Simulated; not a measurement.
# AcSe (rocksalt): from the first guess to the electronic structure

What volume does AcSe (rocksalt) take, and is it a metal or an insulator at this level? The pressure is brought towards zero step by step, and the electronic structure follows. The cell was built by placing the elements on the sites of a structure type; the runs don't test whether it is the stable form.

Program: an electronic-structure code. Level of theory: DFT PBEsol, scalar-relativistic, plane waves, PAW. These are calculated values, not measurements.

2 further runs of the same task are left out: 1 that didn't finish, 1 set aside as unsound or not needed.

## 1. The starting structure

It takes space group Fm-3m (No. 225, cubic). Conventional cell: a = 6.732 Å, b = 6.732 Å, c = 6.732 Å, α = 90.00°, β = 90.00°, γ = 90.00°. Ac (site symmetry m-3m) is surrounded by 6 Se at 3.37 Å. Se (site symmetry m-3m) is surrounded by 6 Ac at 3.37 Å.

Structure file:

```
CELL_PARAMETERS angstrom
0.00000 3.36588 3.36588
3.36588 0.00000 3.36588
3.36588 3.36588 0.00000
ATOMIC_POSITIONS crystal
Ac 0.50000 0.50000 0.50000
Se 0.00000 0.00000 0.00000
```

## 2. At the starting volume (PBEsol, 6×6×6 mesh)

input.yaml reads:

```yaml
crystal:
  lattice:
    - [0.0, 3.3658778445, 3.3658778445]
    - [3.3658778445, 0.0, 3.3658778445]
    - [3.3658778445, 3.3658778445, 0.0]
  atoms:
    - { symbol: Ac, position: [0.5, 0.5, 0.5] }
    - { symbol: Se, position: [0.0, 0.0, 0.0] }
basis:
  ecutwfc: 600
  ecutrho_ratio: 5
kpoints:
  mp_grid: { grid: [6, 6, 6] }
hamiltonian:
  xc: pbesol
scf:
  occupations: { method: gaussian, width: 0.05 }
output:
  forces: true
  stress: true
  eigenvalues: true
```

Run with:

```console
dft run input.yaml --threads 4 --pin off --max-ram 4096MiB --backend cpu --events-out ev --progress --plain --runs-dir out
```

What it wrote (excerpt; [...] marks lines left out):

```text
Warning: RAYON_NUM_THREADS=4 ignored (pool sized by the plan → 4); use --threads N
[...]
Pseudopotentials: kind: paw
Pseudopotential: Ac, paw, valence charge 21, recommended cutoff 590 eV (normal), Ac.paw
Pseudopotential: Se, paw, valence charge 16, recommended cutoff 420 eV (normal), Se.paw
Functional definition: PBEsol
[...]
Crystal: 2 atoms, lattice volume = 76.265 Å³
Basis set: ecut = 600 eV, 2637 PW (Γ), exchange–correlation on 90×90×90 points (8 copies of the dense FFT grid, shifted against one another)
Bands: 23, of which v1, the nominal top of the filled ones, is band 19 counted from 1 (18 counted from 0)
Symmetry: 48 space group operations
Space group: Fm-3m (ITA 225), of the structure as read, at distance tolerance 4.2e-5 Å
k-points: 16 of 216
[...]
SCF iter   1: F=—  HF=-21288.417928 eV  |F-HF|=—  |Δ(HF+E_count)|=         —  Δρ=6.71e-2  dr2=7.76e0  ethr=3.10e-3  ⟨swp⟩=10.5  Hψ=2269  notcnv=0
[...]
SCF iter   9: F=-21285.851976 eV  HF=-21285.851976 eV  |F-HF|=1.64e-8  |Δ(HF+E_count)|=   9.07e-8  Δρ=3.19e-6  dr2=1.93e-8  ethr=2.70e-10  ⟨swp⟩=11.1  Hψ=2182  notcnv=0
[...]
SCF converged after 9 iterations
Free energy (F): -21285.851976 eV
[...]
E sigma→0 (E₀):  -21285.850834 eV
Entropy (-TS):   -0.002285 eV (-1.142 meV/atom)
Fermi energy:    10.569737 eV
[...]
--- Forces (eV/Å), atoms counted from 1 ---
  atom   1  Ac     0.00000000     0.00000000    -0.00000000
  atom   2  Se    -0.00000000     0.00000000    -0.00000000
[...]
--- Stress (GPa, compression-positive) ---
       -9.285454      -0.000000       0.000000
        0.000000      -9.285454       0.000000
        0.000000      -0.000000      -9.285454
  P = ⅓ Tr σ = -9.2855 GPa (-92.855 kbar)
--- Band table (eV; the first three rows and the last of 16) ---
  k-point 0: bands = ["-65.2297", "-65.2297", "-65.2254", "-65.2254", "-65.2254", "-37.8564", "-37.8564", "-37.8516", "-37.8516", "-37.8516", "-25.9804", "-5.4907", "-5.4907", "-5.4907", "-3.0834", "7.6333", "7.6333", "7.6333", "9.6073", "10.9119", "10.9119", "10.9119", "11.7369"]
[...]
```

Wall time 1.9 s (4 threads of Arm Neoverse V1, shared host); peak memory 0.54 GiB.

Result: volume 38.132 Å³/atom, pressure -9.29 GPa, no gap.

## 3. Next volume: 36.226 Å³/atom (PBEsol, 6×6×6 mesh)

input.yaml: that of step 2 with these lines changed.

```diff
@@ -2,5 +2,5 @@
   lattice:
-    - [0.0, 3.3658778445, 3.3658778445]
-    - [3.3658778445, 0.0, 3.3658778445]
-    - [3.3658778445, 3.3658778445, 0.0]
+    - [0.0, 3.3088180443, 3.3088180443]
+    - [3.3088180443, 0.0, 3.3088180443]
+    - [3.3088180443, 3.3088180443, 0.0]
   atoms:
```

Run with:

```console
dft run input.yaml --threads 4 --pin off --max-ram 4096MiB --backend cpu --events-out ev --progress --plain --runs-dir out
```

What it wrote (excerpt; [...] marks lines left out):

```text
Warning: RAYON_NUM_THREADS=4 ignored (pool sized by the plan → 4); use --threads N
[...]
[... 4 set-up lines as earlier in the session ...]
[...]
Crystal: 2 atoms, lattice volume = 72.452 Å³
Basis set: ecut = 600 eV, 2421 PW (Γ), exchange–correlation on 90×90×90 points (8 copies of the dense FFT grid, shifted against one another)
Bands: 23, of which v1, the nominal top of the filled ones, is band 19 counted from 1 (18 counted from 0)
[... 2 set-up lines as earlier in the session ...]
k-points: 16 of 216
[...]
SCF iter   1: F=—  HF=-21288.604304 eV  |F-HF|=—  |Δ(HF+E_count)|=         —  Δρ=6.82e-2  dr2=7.44e0  ethr=3.10e-3  ⟨swp⟩=10.4  Hψ=2219  notcnv=0
[...]
SCF iter   9: F=-21286.061685 eV  HF=-21286.061685 eV  |F-HF|=8.63e-9  |Δ(HF+E_count)|=   6.33e-8  Δρ=2.40e-6  dr2=1.08e-8  ethr=2.70e-10  ⟨swp⟩=10.3  Hψ=2103  notcnv=0
[...]
SCF converged after 9 iterations
Free energy (F): -21286.061685 eV
[...]
E sigma→0 (E₀):  -21286.060806 eV
Entropy (-TS):   -0.001757 eV (-0.879 meV/atom)
Fermi energy:    11.318595 eV
[...]
--- Forces (eV/Å), atoms counted from 1 ---
  atom   1  Ac     0.00000000    -0.00000000     0.00000000
  atom   2  Se    -0.00000000     0.00000000    -0.00000000
[...]
--- Stress (GPa, compression-positive) ---
       -8.210582      -0.000000       0.000000
        0.000000      -8.210582      -0.000000
        0.000000       0.000000      -8.210582
  P = ⅓ Tr σ = -8.2106 GPa (-82.106 kbar)
--- Band table (eV; the first three rows and the last of 16) ---
  k-point 0: bands = ["-64.3730", "-64.3730", "-64.3683", "-64.3683", "-64.3683", "-37.2373", "-37.2373", "-37.2317", "-37.2317", "-37.2317", "-25.1513", "-4.6795", "-4.6795", "-4.6795", "-2.5592", "8.2324", "8.2324", "8.2324", "10.4313", "11.5509", "11.5509", "11.5509", "12.4370"]
[...]
```

Wall time 1.3 s (4 threads of Arm Neoverse V1, shared host); peak memory 0.53 GiB.

Result: volume 36.226 Å³/atom, pressure -8.21 GPa, no gap.

## 4. Volume 34.415 Å³/atom (PBEsol, 6×6×6 mesh)

input.yaml: that of step 3 with these lines changed.

```diff
@@ -2,5 +2,5 @@
   lattice:
-    - [0.0, 3.3088180443, 3.3088180443]
-    - [3.3088180443, 0.0, 3.3088180443]
-    - [3.3088180443, 3.3088180443, 0.0]
+    - [0.0, 3.2527255463, 3.2527255463]
+    - [3.2527255463, 0.0, 3.2527255463]
+    - [3.2527255463, 3.2527255463, 0.0]
   atoms:
```

Run with:

```console
dft run input.yaml --threads 4 --pin off --max-ram 4096MiB --backend cpu --events-out ev --progress --plain --runs-dir out
```

What it wrote (excerpt; [...] marks lines left out):

```text
Warning: RAYON_NUM_THREADS=4 ignored (pool sized by the plan → 4); use --threads N
[...]
[... 4 set-up lines as earlier in the session ...]
[...]
Crystal: 2 atoms, lattice volume = 68.829 Å³
Basis set: ecut = 600 eV, 2277 PW (Γ), exchange–correlation on 90×90×90 points (8 copies of the dense FFT grid, shifted against one another)
Bands: 23, of which v1, the nominal top of the filled ones, is band 19 counted from 1 (18 counted from 0)
[... 1 set-up line as earlier in the session ...]
Space group: Fm-3m (ITA 225), of the structure as read, at distance tolerance 4.1e-5 Å
k-points: 16 of 216
[...]
SCF iter   1: F=—  HF=-21288.743089 eV  |F-HF|=—  |Δ(HF+E_count)|=         —  Δρ=6.92e-2  dr2=7.13e0  ethr=3.10e-3  ⟨swp⟩=10.2  Hψ=2185  notcnv=0
[...]
SCF iter   9: F=-21286.231878 eV  HF=-21286.231878 eV  |F-HF|=1.80e-9  |Δ(HF+E_count)|=   2.28e-7  Δρ=1.70e-6  dr2=2.27e-9  ethr=2.70e-10  ⟨swp⟩=10.4  Hψ=2210  notcnv=0
[...]
SCF converged after 9 iterations
Free energy (F): -21286.231878 eV
[...]
E sigma→0 (E₀):  -21286.231583 eV
Entropy (-TS):   -0.000590 eV (-0.295 meV/atom)
Fermi energy:    12.110981 eV
[...]
--- Forces (eV/Å), atoms counted from 1 ---
  atom   1  Ac     0.00000000    -0.00000000     0.00000000
  atom   2  Se    -0.00000000    -0.00000000     0.00000000
[...]
--- Stress (GPa, compression-positive) ---
       -6.759521       0.000000       0.000000
        0.000000      -6.759521       0.000000
        0.000000      -0.000000      -6.759521
  P = ⅓ Tr σ = -6.7595 GPa (-67.595 kbar)
--- Band table (eV; the first three rows and the last of 16) ---
  k-point 0: bands = ["-63.4807", "-63.4807", "-63.4752", "-63.4752", "-63.4752", "-36.5918", "-36.5918", "-36.5853", "-36.5853", "-36.5853", "-24.2913", "-3.8382", "-3.8382", "-3.8382", "-2.0116", "8.8621", "8.8621", "8.8621", "11.3040", "12.2148", "12.2148", "12.2148", "13.1661"]
[...]
```

Wall time 1.3 s (4 threads of Arm Neoverse V1, shared host); peak memory 0.52 GiB.

This gives: volume 34.415 Å³/atom, pressure -6.76 GPa, no gap.

## 5. Next volume: 32.694 Å³/atom (PBEsol, 6×6×6 mesh)

input.yaml: that of step 4 with these lines changed.

```diff
@@ -2,5 +2,5 @@
   lattice:
-    - [0.0, 3.2527255463, 3.2527255463]
-    - [3.2527255463, 0.0, 3.2527255463]
-    - [3.2527255463, 3.2527255463, 0.0]
+    - [0.0, 3.1975839523, 3.1975839523]
+    - [3.1975839523, 0.0, 3.1975839523]
+    - [3.1975839523, 3.1975839523, 0.0]
   atoms:
```

Run with:

```console
dft run input.yaml --threads 4 --pin off --max-ram 4096MiB --backend cpu --events-out ev --progress --plain --runs-dir out
```

What it wrote (excerpt; [...] marks lines left out):

```text
Warning: RAYON_NUM_THREADS=4 ignored (pool sized by the plan → 4); use --threads N
[...]
[... 4 set-up lines as earlier in the session ...]
[...]
Crystal: 2 atoms, lattice volume = 65.388 Å³
Basis set: ecut = 600 eV, 2133 PW (Γ), exchange–correlation on 90×90×90 points (8 copies of the dense FFT grid, shifted against one another)
Bands: 23, of which v1, the nominal top of the filled ones, is band 19 counted from 1 (18 counted from 0)
[... 1 set-up line as earlier in the session ...]
Space group: Fm-3m (ITA 225), of the structure as read, at distance tolerance 4.0e-5 Å
k-points: 16 of 216
[...]
SCF iter   1: F=—  HF=-21288.827753 eV  |F-HF|=—  |Δ(HF+E_count)|=         —  Δρ=7.04e-2  dr2=6.85e0  ethr=3.10e-3  ⟨swp⟩=10.0  Hψ=2182  notcnv=0
[...]
SCF iter   7: F=-21286.355750 eV  HF=-21286.355750 eV  |F-HF|=4.31e-8  |Δ(HF+E_count)|=   1.67e-7  Δρ=9.66e-6  dr2=5.96e-8  ethr=2.70e-10  ⟨swp⟩=10.9  Hψ=2323  notcnv=0
[...]
SCF converged after 7 iterations
Free energy (F): -21286.355750 eV
[...]
E sigma→0 (E₀):  -21286.355494 eV
Entropy (-TS):   -0.000510 eV (-0.255 meV/atom)
Fermi energy:    12.845464 eV
[...]
--- Forces (eV/Å), atoms counted from 1 ---
  atom   1  Ac     0.00000000    -0.00000000    -0.00000000
  atom   2  Se    -0.00000000     0.00000000     0.00000000
[...]
--- Stress (GPa, compression-positive) ---
       -4.627440       0.000000      -0.000000
        0.000000      -4.627440       0.000000
       -0.000000       0.000000      -4.627440
  P = ⅓ Tr σ = -4.6274 GPa (-46.274 kbar)
--- Band table (eV; the first three rows and the last of 16) ---
  k-point 0: bands = ["-62.5563", "-62.5563", "-62.5504", "-62.5504", "-62.5504", "-35.8970", "-35.8970", "-35.8896", "-35.8896", "-35.8896", "-23.4051", "-2.9702", "-2.9702", "-2.9702", "-1.4280", "9.5321", "9.5321", "9.5321", "12.2281", "12.9037", "12.9037", "12.9037", "13.9246"]
[...]
```

It took 1.1 s on 4 threads of Arm Neoverse V1, shared host; peak memory 0.5 GiB.

In short: volume 32.694 Å³/atom, pressure -4.63 GPa, a metal on this mesh.

## 6. Next volume: 31.059 Å³/atom (PBEsol, 6×6×6 mesh)

input.yaml: that of step 5 with these lines changed.

```diff
@@ -2,5 +2,5 @@
   lattice:
-    - [0.0, 3.1975839523, 3.1975839523]
-    - [3.1975839523, 0.0, 3.1975839523]
-    - [3.1975839523, 3.1975839523, 0.0]
+    - [0.0, 3.1433771421, 3.1433771421]
+    - [3.1433771421, 0.0, 3.1433771421]
+    - [3.1433771421, 3.1433771421, 0.0]
   atoms:
```

Run with:

```console
dft run input.yaml --threads 4 --pin off --max-ram 4096MiB --backend cpu --events-out ev --progress --plain --runs-dir out
```

What it wrote (excerpt; [...] marks lines left out):

```text
Warning: RAYON_NUM_THREADS=4 ignored (pool sized by the plan → 4); use --threads N
[...]
[... 4 set-up lines as earlier in the session ...]
[...]
Crystal: 2 atoms, lattice volume = 62.118 Å³
Basis set: ecut = 600 eV, 2085 PW (Γ), exchange–correlation on 80×80×80 points (8 copies of the dense FFT grid, shifted against one another)
Bands: 23, of which v1, the nominal top of the filled ones, is band 19 counted from 1 (18 counted from 0)
[... 2 set-up lines as earlier in the session ...]
k-points: 16 of 216
[...]
SCF iter   1: F=—  HF=-21288.852288 eV  |F-HF|=—  |Δ(HF+E_count)|=         —  Δρ=7.15e-2  dr2=6.56e0  ethr=3.10e-3  ⟨swp⟩=9.7  Hψ=2175  notcnv=0
[...]
SCF iter   8: F=-21286.422460 eV  HF=-21286.422461 eV  |F-HF|=2.50e-8  |Δ(HF+E_count)|=   1.51e-6  Δρ=4.45e-6  dr2=2.35e-8  ethr=2.70e-10  ⟨swp⟩=7.8  Hψ=2155  notcnv=0
[...]
SCF converged after 8 iterations
Free energy (F): -21286.422460 eV
[...]
E sigma→0 (E₀):  -21286.422014 eV
Entropy (-TS):   -0.000894 eV (-0.447 meV/atom)
Fermi energy:    13.570461 eV
[...]
--- Forces (eV/Å), atoms counted from 1 ---
  atom   1  Ac     0.00000000    -0.00000000     0.00000000
  atom   2  Se    -0.00000000     0.00000000     0.00000000
[...]
--- Stress (GPa, compression-positive) ---
       -1.759842       0.000000       0.000000
        0.000000      -1.759842       0.000000
        0.000000       0.000000      -1.759842
  P = ⅓ Tr σ = -1.7598 GPa (-17.598 kbar)
--- Band table (eV; the first three rows and the last of 16) ---
  k-point 0: bands = ["-61.5960", "-61.5960", "-61.5897", "-61.5897", "-61.5897", "-35.1626", "-35.1626", "-35.1542", "-35.1542", "-35.1542", "-22.4898", "-2.0725", "-2.0725", "-2.0725", "-0.8116", "10.2399", "10.2399", "10.2399", "13.2055", "13.6198", "13.6198", "13.6198", "14.7149"]
[...]
```

It took 1.2 s on 4 threads of Arm Neoverse V1, shared host; peak memory 0.48 GiB.

Read off: volume 31.059 Å³/atom, pressure -1.76 GPa, no gap.

## 7. Volume 30.248 Å³/atom (PBEsol, 6×6×6 mesh)

input.yaml: that of step 6 with these lines changed.

```diff
@@ -2,5 +2,5 @@
   lattice:
-    - [0.0, 3.1433771421, 3.1433771421]
-    - [3.1433771421, 0.0, 3.1433771421]
-    - [3.1433771421, 3.1433771421, 0.0]
+    - [0.0, 3.1157651789, 3.1157651789]
+    - [3.1157651789, 0.0, 3.1157651789]
+    - [3.1157651789, 3.1157651789, 0.0]
   atoms:
```

Run with:

```console
dft run input.yaml --threads 4 --pin off --max-ram 4096MiB --backend cpu --events-out ev --progress --plain --runs-dir out
```

What it wrote (excerpt; [...] marks lines left out):

```text
Warning: RAYON_NUM_THREADS=4 ignored (pool sized by the plan → 4); use --threads N
[...]
[... 4 set-up lines as earlier in the session ...]
[...]
Crystal: 2 atoms, lattice volume = 60.496 Å³
Basis set: ecut = 600 eV, 1989 PW (Γ), exchange–correlation on 80×80×80 points (8 copies of the dense FFT grid, shifted against one another)
Bands: 23, of which v1, the nominal top of the filled ones, is band 19 counted from 1 (18 counted from 0)
[... 1 set-up line as earlier in the session ...]
Space group: Fm-3m (ITA 225), of the structure as read, at distance tolerance 3.9e-5 Å
k-points: 16 of 216
[...]
SCF iter   1: F=—  HF=-21288.837569 eV  |F-HF|=—  |Δ(HF+E_count)|=         —  Δρ=7.21e-2  dr2=6.41e0  ethr=3.10e-3  ⟨swp⟩=9.6  Hψ=2182  notcnv=0
[...]
SCF iter   8: F=-21286.431440 eV  HF=-21286.431441 eV  |F-HF|=2.15e-8  |Δ(HF+E_count)|=   1.44e-6  Δρ=4.50e-6  dr2=2.27e-8  ethr=2.70e-10  ⟨swp⟩=7.8  Hψ=2210  notcnv=0
[...]
SCF converged after 8 iterations
Free energy (F): -21286.431440 eV
[...]
E sigma→0 (E₀):  -21286.430916 eV
Entropy (-TS):   -0.001049 eV (-0.525 meV/atom)
Fermi energy:    13.953333 eV
[...]
--- Forces (eV/Å), atoms counted from 1 ---
  atom   1  Ac     0.00000000    -0.00000000    -0.00000000
  atom   2  Se    -0.00000000     0.00000000    -0.00000000
[...]
--- Stress (GPa, compression-positive) ---
        0.032133       0.000000       0.000000
        0.000000       0.032133       0.000000
        0.000000       0.000000       0.032133
  P = ⅓ Tr σ = 0.0321 GPa (0.321 kbar)
--- Band table (eV; the first three rows and the last of 16) ---
  k-point 0: bands = ["-61.0860", "-61.0860", "-61.0795", "-61.0795", "-61.0795", "-34.7683", "-34.7683", "-34.7593", "-34.7593", "-34.7593", "-22.0058", "-1.5972", "-1.5972", "-1.5972", "-0.4802", "10.6202", "10.6202", "10.6202", "13.7314", "14.0005", "14.0005", "14.0005", "15.1358"]
[...]
```

Run time: 2.1 s. Hardware: 4 threads of Arm Neoverse V1, shared host; peak memory 0.47 GiB.

This gives: volume 30.248 Å³/atom, pressure 0.03 GPa, a metal on this mesh.

## 8. The same volume on a finer mesh

input.yaml: that of step 7 with these lines changed.

```diff
@@ -12,3 +12,3 @@
 kpoints:
-  mp_grid: { grid: [6, 6, 6] }
+  mp_grid: { grid: [8, 8, 8] }
 hamiltonian:
```

Run with:

```console
dft run input.yaml --threads 4 --pin off --max-ram 4096MiB --backend cpu --events-out ev --progress --plain --runs-dir out
```

What it wrote (excerpt; [...] marks lines left out):

```text
Warning: RAYON_NUM_THREADS=4 ignored (pool sized by the plan → 4); use --threads N
[...]
[... 4 set-up lines as earlier in the session ...]
[...]
Crystal: 2 atoms, lattice volume = 60.496 Å³
Basis set: ecut = 600 eV, 1989 PW (Γ), exchange–correlation on 80×80×80 points (8 copies of the dense FFT grid, shifted against one another)
Bands: 23, of which v1, the nominal top of the filled ones, is band 19 counted from 1 (18 counted from 0)
[... 2 set-up lines as earlier in the session ...]
k-points: 29 of 512
[...]
SCF iter   1: F=—  HF=-21288.815012 eV  |F-HF|=—  |Δ(HF+E_count)|=         —  Δρ=7.22e-2  dr2=6.45e0  ethr=3.10e-3  ⟨swp⟩=9.7  Hψ=3975  notcnv=0
[...]
SCF iter   8: F=-21286.402134 eV  HF=-21286.402134 eV  |F-HF|=1.99e-8  |Δ(HF+E_count)|=   1.28e-6  Δρ=4.17e-6  dr2=1.72e-8  ethr=2.70e-10  ⟨swp⟩=8.2  Hψ=3980  notcnv=0
[...]
SCF converged after 8 iterations
Free energy (F): -21286.402134 eV
[...]
E sigma→0 (E₀):  -21286.401161 eV
Entropy (-TS):   -0.001945 eV (-0.973 meV/atom)
Fermi energy:    13.833582 eV
[...]
--- Forces (eV/Å), atoms counted from 1 ---
  atom   1  Ac     0.00000000    -0.00000000     0.00000000
  atom   2  Se    -0.00000000     0.00000000     0.00000000
[...]
--- Stress (GPa, compression-positive) ---
       -0.003638       0.000000       0.000000
        0.000000      -0.003638       0.000000
        0.000000      -0.000000      -0.003638
  P = ⅓ Tr σ = -0.0036 GPa (-0.036 kbar)
--- Band table (eV; the first three rows and the last of 29) ---
  k-point 0: bands = ["-61.0797", "-61.0797", "-61.0737", "-61.0737", "-61.0737", "-34.7717", "-34.7717", "-34.7627", "-34.7627", "-34.7627", "-22.0016", "-1.5941", "-1.5941", "-1.5941", "-0.4813", "10.6196", "10.6196", "10.6196", "13.7314", "14.0015", "14.0015", "14.0015", "15.1371"]
[...]
```

Wall time 2.5 s (4 threads of Arm Neoverse V1, shared host); peak memory 0.51 GiB.

Read off: volume 30.248 Å³/atom, pressure 0.00 GPa, a metal on this mesh.

## 9. The volume search in one table

| step | level | mesh | relaxed | volume (Å³/atom) | pressure (GPa) |
| --- | --- | --- | --- | --- | --- |
| 2 | PBEsol | 6×6×6 | nothing | 38.132 | -9.29 |
| 3 | PBEsol | 6×6×6 | nothing | 36.226 | -8.21 |
| 4 | PBEsol | 6×6×6 | nothing | 34.415 | -6.76 |
| 5 | PBEsol | 6×6×6 | nothing | 32.694 | -4.63 |
| 6 | PBEsol | 6×6×6 | nothing | 31.059 | -1.76 |
| 7 | PBEsol | 6×6×6 | nothing | 30.248 | 0.03 |
| 8 | PBEsol | 8×8×8 | nothing | 30.248 | 0.00 |

How the cell compares, before and after:

| cell as typed | before | after | change |
| --- | --- | --- | --- |
| a (Å) | 4.760 | 4.406 | -7.4 % |
| b (Å) | 4.760 | 4.406 | -7.4 % |
| c (Å) | 4.760 | 4.406 | -7.4 % |
| volume (Å³/atom) | 38.132 | 30.248 | -20.7 % |
| shortest distance (Å) | 3.366 | 3.116 | -7.4 % |
| space group | Fm-3m | Fm-3m | same |

(Part 1 of 2 ends here.)
